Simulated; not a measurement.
# Si2Se: a trial structure relaxed, part 3 of 3

Aim: relax Si2Se from this start, MgGa2 type (P6_3/mmc, No. 194), and see where it ends.

DFT PBE, scalar-relativistic, plane waves, PAW. Earlier steps stand in the parts before.

## Step 4: The relaxation

Contents of input.yaml:

```yaml
crystal:
  lattice:
    - [3.6298447312, 0.0, 0.0]
    - [-1.8149223656, 3.143537749, 0.0]
    - [0.0, 0.0, 9.6334292833]
  atoms:
    - { symbol: Si, position: [0.3333333333, 0.6666666667, 0.4364268608] }
    - { symbol: Si, position: [0.6666666667, 0.3333333333, 0.9364268608] }
    - { symbol: Si, position: [0.3333333333, 0.6666666667, 0.0635731392] }
    - { symbol: Si, position: [0.6666666667, 0.3333333333, 0.5635731392] }
    - { symbol: Se, position: [0.0, 0.0, 0.25] }
    - { symbol: Se, position: [0.0, 0.0, 0.75] }
basis:
  ecutwfc: 420
kpoints:
  mp_grid: { grid: [12, 12, 4] }
hamiltonian:
  xc: pbe
scf:
  occupations: { method: gaussian, width: 0.1 }
output:
  forces: true
  stress: true
  eigenvalues: true
  write_density: true
  write_potential: true
  elf: true
  volumetric_format: npy
relax:
  adjacent_minimum: "off"
  f_tol: 0.01
  max_steps: 80
  cell: { stress_tol: 0.05 }
```

Command:

```bash
$ dft run input.yaml --threads 1 --pin off --max-ram 2560MiB --backend cpu --events-out ev --progress --plain --runs-dir out
```

The program printed:

```text
Warning: RAYON_NUM_THREADS=1 ignored (pool sized by the plan → 1); use --threads N
[... 9 set-up lines as earlier in the session ...]
Crystal: 6 atoms, lattice volume = 109.923 Å³
Basis set: ecut = 420 eV, 2085 PW (Γ), exchange–correlation on 50×50×144 points (8 copies of the dense FFT grid, shifted against one another)
Bands: 30, of which v1, the nominal top of the filled ones, is band 24 counted from 1 (23 counted from 0)
[... 1 set-up line as earlier in the session ...]
Space group: P63/mmc (ITA 194), of the structure as read, at distance tolerance 4.8e-5 Å
k-points: 57 of 576
[... 8 set-up lines as earlier in the session ...]
SCF iter   1: F=—  HF=-13479.940201 eV  |F-HF|=—  |Δ(HF+E_count)|=         —  Δρ=2.67e-3  dr2=4.86e-3  ethr=1.77e-3  ⟨swp⟩=6.4  Hψ=7716  notcnv=0
preconditioner: auto → Kerker (q_TF=auto, 2.376 Å⁻¹)  [metal: Δε(μ)=0.046 eV  Ē_g=8.288 eV  σ=0.100 eV  W_gap=0.25  n_scr=24 (ndim 8)  ℏωp=18.7 eV  f_vac=0.000  D(μ)=2.18/eV (n_scr^D=4)]
SCF iter   2: F=—  HF=-13479.940566 eV  |F-HF|=—  |Δ(HF+E_count)|=   3.64e-4  Δρ=1.67e-3  dr2=1.94e-3  ethr=1.01e-5  ⟨swp⟩=1.9  Hψ=2501  notcnv=0
SCF iter   3: F=—  HF=-13479.941074 eV  |F-HF|=—  |Δ(HF+E_count)|=   5.09e-4  Δρ=1.86e-4  dr2=5.44e-5  ethr=4.03e-6  ⟨swp⟩=2.0  Hψ=2434  notcnv=0
SCF iter   4: F=—  HF=-13479.941085 eV  |F-HF|=—  |Δ(HF+E_count)|=   1.05e-5  Δρ=9.27e-5  dr2=1.18e-5  ethr=1.13e-7  ⟨swp⟩=2.0  Hψ=2946  notcnv=0
SCF iter   5: F=—  HF=-13479.941089 eV  |F-HF|=—  |Δ(HF+E_count)|=   4.32e-6  Δρ=4.73e-5  dr2=3.47e-6  ethr=2.46e-8  ⟨swp⟩=2.2  Hψ=3030  notcnv=0
SCF iter   6: F=—  HF=-13479.941091 eV  |F-HF|=—  |Δ(HF+E_count)|=   1.60e-6  Δρ=1.03e-5  dr2=1.78e-7  ethr=7.24e-9  ⟨swp⟩=2.0  Hψ=2429  notcnv=0
SCF iter   7: F=-13479.941091 eV  HF=-13479.941091 eV  |F-HF|=1.58e-8  |Δ(HF+E_count)|=   1.01e-7  Δρ=3.00e-6  dr2=2.48e-8  ethr=2.08e-10  ⟨swp⟩=10.2  Hψ=10250  notcnv=0
SCF 1 converged in 7 iterations: F = -13479.941091 eV  dr2 = 2.48e-8
relax step   1: F+E_penalty+E_count = -13479.94109093 eV  Δ(F+E_penalty+E_count) = +0.000e0 eV  max|allowed force component| = 9.385e-2 eV/Å  Δτ_max = 0.0000 Å  P = -0.033 GPa  Ω = 109.923 Å³  (7 SCF iters, dr2 threshold 1.00e-7 eV, accepted)
Crystal: 6 atoms, lattice volume = 110.156 Å³
Basis set: ecut = 420 eV, 2119 PW (Γ), exchange–correlation on 50×50×144 points (8 copies of the dense FFT grid, shifted against one another)
[... 2 set-up lines as earlier in the session ...]
iter 1 solved again at ethr=5.29e-6 eV; its pass at ethr=3.10e-3 eV (dr2=2.54e-3 eV) is discarded
SCF iter   1: F=—  HF=-13479.949225 eV  |F-HF|=—  |Δ(HF+E_count)|=         —  Δρ=1.38e-3  dr2=2.45e-3  ethr=5.29e-6  ⟨swp⟩=1.6  Hψ=9263  notcnv=0
preconditioner: auto → Kerker (q_TF=auto, 2.376 Å⁻¹)  [metal: Δε(μ)=0.044 eV  Ē_g=8.280 eV  σ=0.100 eV  W_gap=0.24  n_scr=24 (ndim 8)  ℏωp=18.7 eV  f_vac=0.000  D(μ)=2.23/eV (n_scr^D=4)]
SCF iter   2: F=—  HF=-13479.949009 eV  |F-HF|=—  |Δ(HF+E_count)|=   2.16e-4  Δρ=8.58e-4  dr2=9.39e-4  ethr=5.10e-6  ⟨swp⟩=1.0  Hψ=1710  notcnv=0
SCF iter   3: F=—  HF=-13479.948891 eV  |F-HF|=—  |Δ(HF+E_count)|=   1.18e-4  Δρ=9.36e-5  dr2=1.21e-5  ethr=1.96e-6  ⟨swp⟩=2.1  Hψ=2205  notcnv=0
SCF iter   4: F=—  HF=-13479.948907 eV  |F-HF|=—  |Δ(HF+E_count)|=   1.60e-5  Δρ=6.04e-5  dr2=4.70e-6  ethr=2.52e-8  ⟨swp⟩=2.0  Hψ=3058  notcnv=0
SCF iter   5: F=—  HF=-13479.948907 eV  |F-HF|=—  |Δ(HF+E_count)|=   7.82e-8  Δρ=2.12e-5  dr2=6.12e-7  ethr=9.79e-9  ⟨swp⟩=2.1  Hψ=3072  notcnv=0
SCF iter   6: F=-13479.948907 eV  HF=-13479.948907 eV  |F-HF|=1.36e-8  |Δ(HF+E_count)|=   1.55e-7  Δρ=4.53e-6  dr2=2.95e-8  ethr=1.25e-9  ⟨swp⟩=9.8  Hψ=12208  notcnv=0
SCF 2 converged in 6 iterations: F = -13479.948907 eV  dr2 = 2.95e-8
relax step   2: F+E_penalty+E_count = -13479.94890731 eV  Δ(F+E_penalty+E_count) = -7.816e-3 eV  max|allowed force component| = 1.558e-1 eV/Å  Δτ_max = 0.0081 Å  P = +0.110 GPa  Ω = 110.156 Å³  energy of the carried Pulay correction = -2.545e-5 eV  (6 SCF iters, dr2 threshold 6.00e-7 eV, accepted)
Crystal: 6 atoms, lattice volume = 111.420 Å³
Basis set: ecut = 420 eV, 2191 PW (Γ), exchange–correlation on 50×50×144 points (8 copies of the dense FFT grid, shifted against one another)
iter 1 solved again at ethr=5.03e-6 eV; its pass at ethr=3.10e-3 eV (dr2=2.41e-3 eV) is discarded
SCF iter   1: F=—  HF=-13479.953539 eV  |F-HF|=—  |Δ(HF+E_count)|=         —  Δρ=1.21e-3  dr2=2.58e-3  ethr=5.03e-6  ⟨swp⟩=2.0  Hψ=8721  notcnv=0
preconditioner: auto → Kerker (q_TF=auto, 2.371 Å⁻¹)  [metal: Δε(μ)=0.022 eV  Ē_g=8.218 eV  σ=0.100 eV  W_gap=0.12  n_scr=24 (ndim 8)  ℏωp=18.6 eV  f_vac=0.000  D(μ)=2.29/eV (n_scr^D=4)]
SCF iter   2: F=—  HF=-13479.953191 eV  |F-HF|=—  |Δ(HF+E_count)|=   3.48e-4  Δρ=6.98e-4  dr2=8.27e-4  ethr=5.03e-6  ⟨swp⟩=1.1  Hψ=1715  notcnv=0
SCF iter   3: F=—  HF=-13479.953073 eV  |F-HF|=—  |Δ(HF+E_count)|=   1.18e-4  Δρ=1.82e-4  dr2=8.32e-5  ethr=1.72e-6  ⟨swp⟩=2.2  Hψ=3064  notcnv=0
SCF iter   4: F=—  HF=-13479.953068 eV  |F-HF|=—  |Δ(HF+E_count)|=   5.72e-6  Δρ=8.85e-5  dr2=1.70e-5  ethr=1.73e-7  ⟨swp⟩=2.0  Hψ=3013  notcnv=0
SCF iter   5: F=—  HF=-13479.953069 eV  |F-HF|=—  |Δ(HF+E_count)|=   8.00e-7  Δρ=3.24e-5  dr2=1.57e-6  ethr=3.53e-8  ⟨swp⟩=2.1  Hψ=2435  notcnv=0
SCF iter   6: F=-13479.953069 eV  HF=-13479.953069 eV  |F-HF|=6.56e-9  |Δ(HF+E_count)|=   7.43e-7  Δρ=5.44e-6  dr2=4.79e-8  ethr=1.25e-9  ⟨swp⟩=11.0  Hψ=13778  notcnv=0
SCF 3 converged in 6 iterations: F = -13479.953069 eV  dr2 = 4.79e-8
  Residual-converged pass: ⟨swp⟩=1.0  Hψ=1938  notcnv=0  max |occ|·‖R‖ = 7.1e-9 eV (tolerance 1.0e-8 eV)  dr2=4.79e-8  dr2_onsite=5.32e-10  max |Δocc| = 1.4e-10
relax step   3: F+E_penalty+E_count = -13479.95306929 eV  Δ(F+E_penalty+E_count) = -4.162e-3 eV  max|allowed force component| = 2.939e-2 eV/Å  Δτ_max = 0.0180 Å  P = -0.540 GPa  Ω = 111.420 Å³  energy of the carried Pulay correction = -1.623e-4 eV  (6 SCF iters, dr2 threshold 6.00e-7 eV, accepted)
Crystal: 6 atoms, lattice volume = 110.842 Å³
Basis set: ecut = 420 eV, 2179 PW (Γ), exchange–correlation on 50×50×144 points (8 copies of the dense FFT grid, shifted against one another)
iter 1 solved again at ethr=2.71e-6 eV; its pass at ethr=3.10e-3 eV (dr2=1.30e-3 eV) is discarded
SCF iter   1: F=—  HF=-13479.954934 eV  |F-HF|=—  |Δ(HF+E_count)|=         —  Δρ=6.86e-4  dr2=1.36e-3  ethr=2.71e-6  ⟨swp⟩=2.1  Hψ=8206  notcnv=0
preconditioner: auto → Kerker (q_TF=auto, 2.373 Å⁻¹)  [metal: Δε(μ)=0.011 eV  Ē_g=8.237 eV  σ=0.100 eV  W_gap=0.06  n_scr=24 (ndim 8)  ℏωp=18.7 eV  f_vac=0.000  D(μ)=2.32/eV (n_scr^D=4)]
SCF iter   2: F=—  HF=-13479.954690 eV  |F-HF|=—  |Δ(HF+E_count)|=   2.44e-4  Δρ=3.81e-4  dr2=4.42e-4  ethr=2.71e-6  ⟨swp⟩=1.0  Hψ=1710  notcnv=0
SCF iter   3: F=—  HF=-13479.954590 eV  |F-HF|=—  |Δ(HF+E_count)|=   9.96e-5  Δρ=7.17e-5  dr2=1.37e-5  ethr=9.21e-7  ⟨swp⟩=2.2  Hψ=2420  notcnv=0
SCF iter   4: F=—  HF=-13479.954585 eV  |F-HF|=—  |Δ(HF+E_count)|=   5.27e-6  Δρ=5.06e-5  dr2=4.18e-6  ethr=2.86e-8  ⟨swp⟩=2.0  Hψ=3074  notcnv=0
SCF iter   5: F=—  HF=-13479.954585 eV  |F-HF|=—  |Δ(HF+E_count)|=   2.48e-7  Δρ=1.70e-5  dr2=6.96e-7  ethr=8.71e-9  ⟨swp⟩=2.7  Hψ=2960  notcnv=0
SCF iter   6: F=-13479.954585 eV  HF=-13479.954585 eV  |F-HF|=1.17e-8  |Δ(HF+E_count)|=   9.58e-8  Δρ=3.76e-6  dr2=2.34e-8  ethr=1.25e-9  ⟨swp⟩=10.2  Hψ=12481  notcnv=0
SCF 4 converged in 6 iterations: F = -13479.954585 eV  dr2 = 2.34e-8
relax step   4: F+E_penalty+E_count = -13479.95458487 eV  Δ(F+E_penalty+E_count) = -1.516e-3 eV  max|allowed force component| = 6.946e-3 eV/Å  Δτ_max = 0.0026 Å  P = -0.071 GPa  Ω = 110.842 Å³  energy of the carried Pulay correction = -9.992e-5 eV  (6 SCF iters, dr2 threshold 6.00e-7 eV, accepted)
Crystal: 6 atoms, lattice volume = 110.793 Å³
Basis set: ecut = 420 eV, 2167 PW (Γ), exchange–correlation on 50×50×144 points (8 copies of the dense FFT grid, shifted against one another)
iter 1 solved again at ethr=3.62e-7 eV; its pass at ethr=3.10e-3 eV (dr2=1.74e-4 eV) is discarded
SCF iter   1: F=—  HF=-13479.954798 eV  |F-HF|=—  |Δ(HF+E_count)|=         —  Δρ=3.29e-4  dr2=1.73e-4  ethr=3.62e-7  ⟨swp⟩=2.0  Hψ=8576  notcnv=0
preconditioner: auto → Kerker (q_TF=auto, 2.373 Å⁻¹)  [metal: Δε(μ)=0.004 eV  Ē_g=8.239 eV  σ=0.100 eV  W_gap=0.02  n_scr=24 (ndim 8)  ℏωp=18.7 eV  f_vac=0.000  D(μ)=2.28/eV (n_scr^D=4)]
SCF iter   2: F=—  HF=-13479.954775 eV  |F-HF|=—  |Δ(HF+E_count)|=   2.30e-5  Δρ=1.96e-4  dr2=5.97e-5  ethr=3.61e-7  ⟨swp⟩=1.0  Hψ=1710  notcnv=0
SCF iter   3: F=—  HF=-13479.954770 eV  |F-HF|=—  |Δ(HF+E_count)|=   4.53e-6  Δρ=2.22e-5  dr2=8.67e-7  ethr=1.24e-7  ⟨swp⟩=2.0  Hψ=2250  notcnv=0
SCF iter   4: F=—  HF=-13479.954770 eV  |F-HF|=—  |Δ(HF+E_count)|=   6.03e-7  Δρ=1.59e-5  dr2=3.30e-7  ethr=1.81e-9  ⟨swp⟩=2.0  Hψ=3083  notcnv=0
SCF iter   5: F=-13479.954770 eV  HF=-13479.954770 eV  |F-HF|=1.44e-9  |Δ(HF+E_count)|=   1.64e-8  Δρ=5.08e-6  dr2=4.52e-8  ethr=1.26e-10  ⟨swp⟩=6.3  Hψ=11542  notcnv=0
SCF 5 converged in 5 iterations: F = -13479.954770 eV  dr2 = 4.52e-8
relax step   5: F+E_penalty+E_count = -13479.95476963 eV  Δ(F+E_penalty+E_count) = -1.848e-4 eV  max|allowed force component| = 1.398e-3 eV/Å  Δτ_max = 0.0027 Å  P = +0.017 GPa  Ω = 110.793 Å³  energy of the carried Pulay correction = -9.468e-5 eV  (5 SCF iters, dr2 threshold 6.06e-8 eV, accepted)
Crystal: 6 atoms, lattice volume = 110.853 Å³
iter 1 solved again at ethr=1.27e-7 eV; its pass at ethr=3.10e-3 eV (dr2=6.07e-5 eV) is discarded
SCF iter   1: F=—  HF=-13479.954820 eV  |F-HF|=—  |Δ(HF+E_count)|=         —  Δρ=2.37e-4  dr2=5.85e-5  ethr=1.27e-7  ⟨swp⟩=2.3  Hψ=8627  notcnv=0
preconditioner: auto → Kerker (q_TF=auto, 2.373 Å⁻¹)  [metal: Δε(μ)=0.014 eV  Ē_g=8.236 eV  σ=0.100 eV  W_gap=0.08  n_scr=24 (ndim 8)  ℏωp=18.7 eV  f_vac=0.000  D(μ)=2.24/eV (n_scr^D=4)]
SCF iter   2: F=—  HF=-13479.954821 eV  |F-HF|=—  |Δ(HF+E_count)|=   1.87e-6  Δρ=1.44e-4  dr2=2.15e-5  ethr=1.22e-7  ⟨swp⟩=1.0  Hψ=1710  notcnv=0
SCF iter   3: F=—  HF=-13479.954821 eV  |F-HF|=—  |Δ(HF+E_count)|=   6.51e-7  Δρ=1.23e-5  dr2=1.85e-7  ethr=4.48e-8  ⟨swp⟩=2.2  Hψ=2215  notcnv=0
SCF iter   4: F=—  HF=-13479.954819 eV  |F-HF|=—  |Δ(HF+E_count)|=   1.87e-6  Δρ=7.76e-6  dr2=7.71e-8  ethr=3.85e-10  ⟨swp⟩=2.0  Hψ=3065  notcnv=0
SCF iter   5: F=—  HF=-13479.954819 eV  |F-HF|=—  |Δ(HF+E_count)|=   1.12e-9  Δρ=3.23e-6  dr2=1.40e-8  ethr=1.61e-10  ⟨swp⟩=2.0  Hψ=3071  notcnv=0
SCF iter   6: F=—  HF=-13479.954819 eV  |F-HF|=—  |Δ(HF+E_count)|=  1.62e-10  Δρ=7.26e-7  dr2=8.24e-10  ethr=2.91e-11  ⟨swp⟩=2.8  Hψ=3188  notcnv=0
SCF iter   7: F=-13479.954819 eV  HF=-13479.954819 eV  |F-HF|=1.82e-12  |Δ(HF+E_count)|=  1.11e-10  Δρ=1.17e-7  dr2=3.02e-11  ethr=1.00e-12  ⟨swp⟩=5.0  Hψ=9352  notcnv=0
SCF 6 converged in 7 iterations: F = -13479.954819 eV  dr2 = 3.02e-11
relax step   6: F+E_penalty+E_count = -13479.95481893 eV  Δ(F+E_penalty+E_count) = -4.930e-5 eV  max|allowed force component| = 3.318e-4 eV/Å  Δτ_max = 0.0024 Å  P = +0.018 GPa  Ω = 110.853 Å³  energy of the carried Pulay correction = -1.011e-4 eV  (7 SCF iters, accepted)
Basis set: ecut = 420 eV, 2167 PW (Γ), exchange–correlation on 50×50×128 points (8 copies of the dense FFT grid, shifted against one another)
Initial wavefunctions: pseudopotential atomic-orbital guess (no wavefunctions were taken with the density)
iter 1 solved again at ethr=1.33e-7 eV; its pass at ethr=3.10e-3 eV (dr2=6.40e-5 eV) is discarded
SCF iter   1: F=—  HF=-13479.952671 eV  |F-HF|=—  |Δ(HF+E_count)|=         —  Δρ=4.83e-4  dr2=5.50e-6  ethr=1.33e-7  ⟨swp⟩=3.0  Hψ=11769  notcnv=0
preconditioner: auto → Kerker (q_TF=auto, 2.373 Å⁻¹)  [metal: Δε(μ)=0.013 eV  Ē_g=8.236 eV  σ=0.100 eV  W_gap=0.07  n_scr=24 (ndim 8)  ℏωp=18.7 eV  f_vac=0.000  D(μ)=2.24/eV (n_scr^D=4)]
SCF iter   2: F=—  HF=-13479.954371 eV  |F-HF|=—  |Δ(HF+E_count)|=   1.70e-3  Δρ=2.44e-4  dr2=1.38e-6  ethr=1.15e-8  ⟨swp⟩=2.0  Hψ=2366  notcnv=0
SCF iter   3: F=—  HF=-13479.954973 eV  |F-HF|=—  |Δ(HF+E_count)|=   6.03e-4  Δρ=3.35e-6  dr2=2.87e-9  ethr=2.88e-9  ⟨swp⟩=2.0  Hψ=2353  notcnv=0
SCF iter   4: F=—  HF=-13479.954973 eV  |F-HF|=—  |Δ(HF+E_count)|=   9.91e-8  Δρ=6.23e-7  dr2=7.28e-10  ethr=5.98e-12  ⟨swp⟩=2.0  Hψ=3073  notcnv=0
SCF iter   5: F=—  HF=-13479.954973 eV  |F-HF|=—  |Δ(HF+E_count)|=  1.95e-10  Δρ=3.85e-7  dr2=3.35e-10  ethr=1.52e-12  ⟨swp⟩=2.0  Hψ=2959  notcnv=0
SCF iter   6: F=-13479.954973 eV  HF=-13479.954973 eV  |F-HF|=1.09e-11  |Δ(HF+E_count)|=  1.56e-10  Δρ=1.24e-7  dr2=3.00e-11  ethr=1.00e-12  ⟨swp⟩=4.7  Hψ=7848  notcnv=0
SCF 7 converged in 6 iterations: F = -13479.954973 eV  dr2 = 3.00e-11
relax step   7: F+E_penalty+E_count = -13479.95497346 eV  Δ(F+E_penalty+E_count) = -1.545e-4 eV  max|allowed force component| = 2.723e-4 eV/Å  Δτ_max = 0.0000 Å  P = +0.021 GPa  Ω = 110.853 Å³  stress off target by 2.66e-2 GPa  SCF on the basis re-selected at this cell (its energy is not comparable with the rows above)  (6 SCF iters)
basis re-selected at this cell: Δ(F+E_penalty+E_count) = -1.545e-4 eV, ΔP = +0.003 GPa vs the last step (what re-selecting the basis moved, of the pressure what is left beyond the Pulay correction that the steps carried, after the strain that the cell walked since its last selection, with what the two solves' SCF thresholds leave and, on support functions, any second-order correction that the steps lacked; it is no measure of the basis error at this ecutwfc). The dense FFT grid was sized anew with the basis: this SCF ran on 25×25×64 points, the steps before it on 25×25×72, so part of this shift can come from that change (see relax.cell in the input reference). This SCF's stress stands 2.66e-2 GPa from its target on what of the cell is left free (relax.cell.stress_tol is 5.00e-2 GPa) and its largest allowed force component is 2.72e-4 eV/Å (relax.f_tol is 1.00e-2 eV/Å): within both
SCF converged after 6 iterations
Free energy (F): -13479.954973 eV
Harris-Foulkes:  -13479.954973 eV  (|F-HF|=1.09e-11)
Internal energy: -13479.943784 eV  (E = F + TS)
E sigma→0 (E₀):  -13479.949379 eV
Entropy (-TS):   -0.011190 eV (-1.865 meV/atom)
Fermi energy:    9.167847 eV
--- Per-component energies (eV) ---
  E_band       = -689.905431
  E_kinetic    = 395.332085
  E_local      = -5364.720489  (includes V_loc(G=0)·N_el)
  E_nonlocal   = -1086.753837
  E_hartree    = 2661.431338
  E_xc         = -429.190683
  E_vxc        = -383.445911  (∫ρ·V_xc dr)
  E_paw        = -5873.307531  (= ΣΔE_a)
  E_vpaw       = 426.821062  (= ΣTr[D̂ρ^β])
  E_aug_tail   = -0.001134  (compensation charges beyond the density's cutoff)
  E_ewald      = -3782.733533
  E_smearing   = -0.011190  (= −TS)
  E_closure    = -0.000000  (closes the sum)
  Σ components = -13479.954973   (vs F -13479.954973, Δ=0.00e0)
--- Forces (eV/Å), atoms counted from 1 ---
  atom   1  Si    -0.00000000     0.00000000    -0.00027232
  atom   2  Si     0.00000000    -0.00000000    -0.00027232
  atom   3  Si    -0.00000000     0.00000000     0.00027232
  atom   4  Si     0.00000000    -0.00000000     0.00027232
  atom   5  Se    -0.00000000     0.00000000     0.00000000
  atom   6  Se     0.00000000    -0.00000000    -0.00000000
  max |Σ_I F_I| component: 1.85e-17 eV/Å
--- Stress (GPa, compression-positive) ---
        0.026619       0.000000      -0.000000
        0.000000       0.026619      -0.000000
       -0.000000      -0.000000       0.008717
  P = ⅓ Tr σ = 0.0207 GPa (0.207 kbar)
--- Band table (eV; the first three rows and the last of 57) ---
  k-point 0: bands = ["-39.1687", "-39.1687", "-39.1605", "-39.1605", "-39.1605", "-39.1605", "-39.1405", "-39.1405", "-39.1405", "-39.1405", "-5.7522", "-5.2172", "-2.3851", "-0.2126", "2.5432", "7.1188", "7.3869", "7.4740", "7.4740", "7.6847", "7.6847", "9.2986", "9.2986", "9.3272", "9.3272", "10.2960", "12.1336", "12.1401", "12.1401", "12.5117"]
  k-point 1: bands = ["-39.1687", "-39.1687", "-39.1605", "-39.1605", "-39.1605", "-39.1605", "-39.1405", "-39.1405", "-39.1405", "-39.1405", "-5.6905", "-5.3187", "-2.1276", "-0.6736", "3.1539", "5.8317", "7.5045", "7.5045", "7.6539", "7.6539", "8.5253", "9.2885", "9.2885", "9.3114", "9.3114", "10.1052", "12.2470", "12.3555", "12.3555", "12.6050"]
  k-point 2: bands = ["-39.1687", "-39.1687", "-39.1605", "-39.1605", "-39.1605", "-39.1605", "-39.1405", "-39.1405", "-39.1405", "-39.1405", "-5.5232", "-5.5232", "-1.4761", "-1.4761", "4.4078", "4.4078", "7.5791", "7.5791", "7.5791", "7.5791", "9.2874", "9.2874", "9.2874", "9.2874", "9.5077", "9.5077", "12.6134", "12.6134", "12.8982", "12.8982"]
  k-point 56: bands = ["-39.1682", "-39.1682", "-39.1607", "-39.1607", "-39.1607", "-39.1607", "-39.1400", "-39.1400", "-39.1400", "-39.1400", "-3.9761", "-3.9761", "0.7458", "0.7458", "1.4433", "1.4433", "3.8494", "3.8494", "4.6279", "4.6279", "4.9384", "4.9384", "8.4815", "8.4815", "9.7290", "9.7290", "11.5178", "11.5178", "15.1357", "15.1357"]
--- Relaxed structure (6 steps of the walk, 6 accepted, 1 SCFs on fresh bases) ---
  F+E_penalty+E_count = -13479.95497346 eV   max|allowed force component| = 2.723e-4 eV/Å   (the final SCF, on the basis selected at the relaxed cell)
  cell:  # Å, volume = 110.8527 Å³
    - [3.6838908355557685, 7.783316923055211e-33, -6.567173653827833e-34]
    - [-1.8419454177778842, 3.1903430483599773, -3.5038950015050705e-19]
    - [-5.809651897011977e-34, -1.0737750715345874e-18, 9.431963345913676]
  atoms:
    - { symbol: Si, position: [0.33333333333333326, 0.6666666666666665, 0.4399344359313205] }
    - { symbol: Si, position: [0.6666666666666666, 0.33333333333333326, 0.9399344359313206] }
    - { symbol: Si, position: [0.33333333333333326, 0.6666666666666665, 0.06006556406867923] }
    - { symbol: Si, position: [0.6666666666666666, 0.33333333333333326, 0.5600655640686794] }
    - { symbol: Se, position: [-1.8537075714727145e-33, -6.512050624459341e-33, 0.24999999999999997] }
    - { symbol: Se, position: [3.153710283934099e-33, 5.7777898331617076e-33, 0.7499999999999998] }
```

It took 79 s on 1 thread of Arm Neoverse V2, shared host; peak memory 0.46 GiB.

Step by step:

```
step  E - E(step 1) (eV/cell)  largest force component (eV/Å)  pressure (GPa)  volume (Å³)
   1                   0.0000                          0.0938           -0.03       109.92
   2                  -0.0078                          0.1558            0.11       110.16
   3                  -0.0120                          0.0294           -0.54       111.42
   4                  -0.0135                          0.0069           -0.07       110.84
   5                  -0.0137                          0.0014            0.02       110.79
   6                  -0.0137                          0.0003            0.02       110.85
   7                  -0.0139                          0.0003            0.02       110.85
```

Step 1 is the start. Step 7 repeats the geometry before it on a plane-wave basis chosen anew for that cell, so its energy need not be comparable with the rows above.

|  | before | after | change |
| --- | --- | --- | --- |
| a (Å) | 3.630 | 3.684 | +1.5 % |
| b (Å) | 3.630 | 3.684 | +1.5 % |
| c (Å) | 9.633 | 9.432 | -2.1 % |
| volume (Å³/atom) | 18.32 | 18.48 | +0.8 % |
| shortest distance (Å) | 2.427 | 2.410 | -0.7 % |
| space group (0.01 Å) | P6_3/mmc | P6_3/mmc | same |

The run keeps the 24 symmetry operations of the start, so it could not have lowered the symmetry.

Density in a lattice plane of the grid's cell (edges 3.68 and 9.43 Å, at 0.000 of the third edge), which holds Se.

Ten even steps from ' ' (0.04 e/Å³) to '@' (45.38 e/Å³):
```
                    
                    
                    
..                  
@@--              --
..                  
                    
                    
                    
                    
                    
                    
                    
..                  
@@--              --
..                  
                    
                    
                    
                    
```
Columns run along the first of these edges and rows up along the second, over one cell in 10 and 20 even steps from the bottom left corner. Atoms in the plane (fractional): Se at (1.00, 0.25), Se at (0.00, 0.75).

ELF in the same plane.

Ten even steps from '0' (0.03) to '9' (0.91):
```
0015898510
2223565322
7764333467
5786212687
1487202784
5786212687
7764333467
2223565322
0015898510
0026999620
0015898510
2223565322
7764333467
5786212687
1487202784
5786212687
7764333467
2223565322
0015898510
0026999620
```
Columns run along the first of these edges and rows up along the second, over one cell in 10 and 20 even steps from the bottom left corner. Atoms in the plane (fractional): Se at (1.00, 0.25), Se at (0.00, 0.75).

Both are smooth fields of the valence electrons: close to the nuclei they are not physical.

The highest ELF values outside the cores: 0.91 on the Si–Si line, 1.2 Å from Si; 0.80 in the shell around Se, 0.8 Å from Se; 0.71 in the shell around Si, 0.9 Å from Si.

## Step 5: Results

What follows sums up all 3 parts. Changes of volume or cell count from the first structure of part 1.

Formation energies count from the elements, computed with the same settings in runs not shown here.

| quantity | value |
| --- | --- |
| cell | a = 3.684 Å, b = 3.684 Å, c = 9.432 Å, α = 90.00°, β = 90.00°, γ = 120.00° |
| space group | P6_3/mmc (No. 194) |
| volume | 18.48 Å³/atom |
| gap on the mesh | none (metal) |
| formation energy from the elements | +0.241 eV/atom |

The space group stayed P6_3/mmc, and from the first guess the volume went from 19.38 to 18.48 Å³/atom. The formation energy of +0.24 eV/atom is positive, so the elements lie lower than this structure; another structure of the compound can lie lower. Spin polarisation is off in the runs that give these values; a magnetic solution could lie lower.
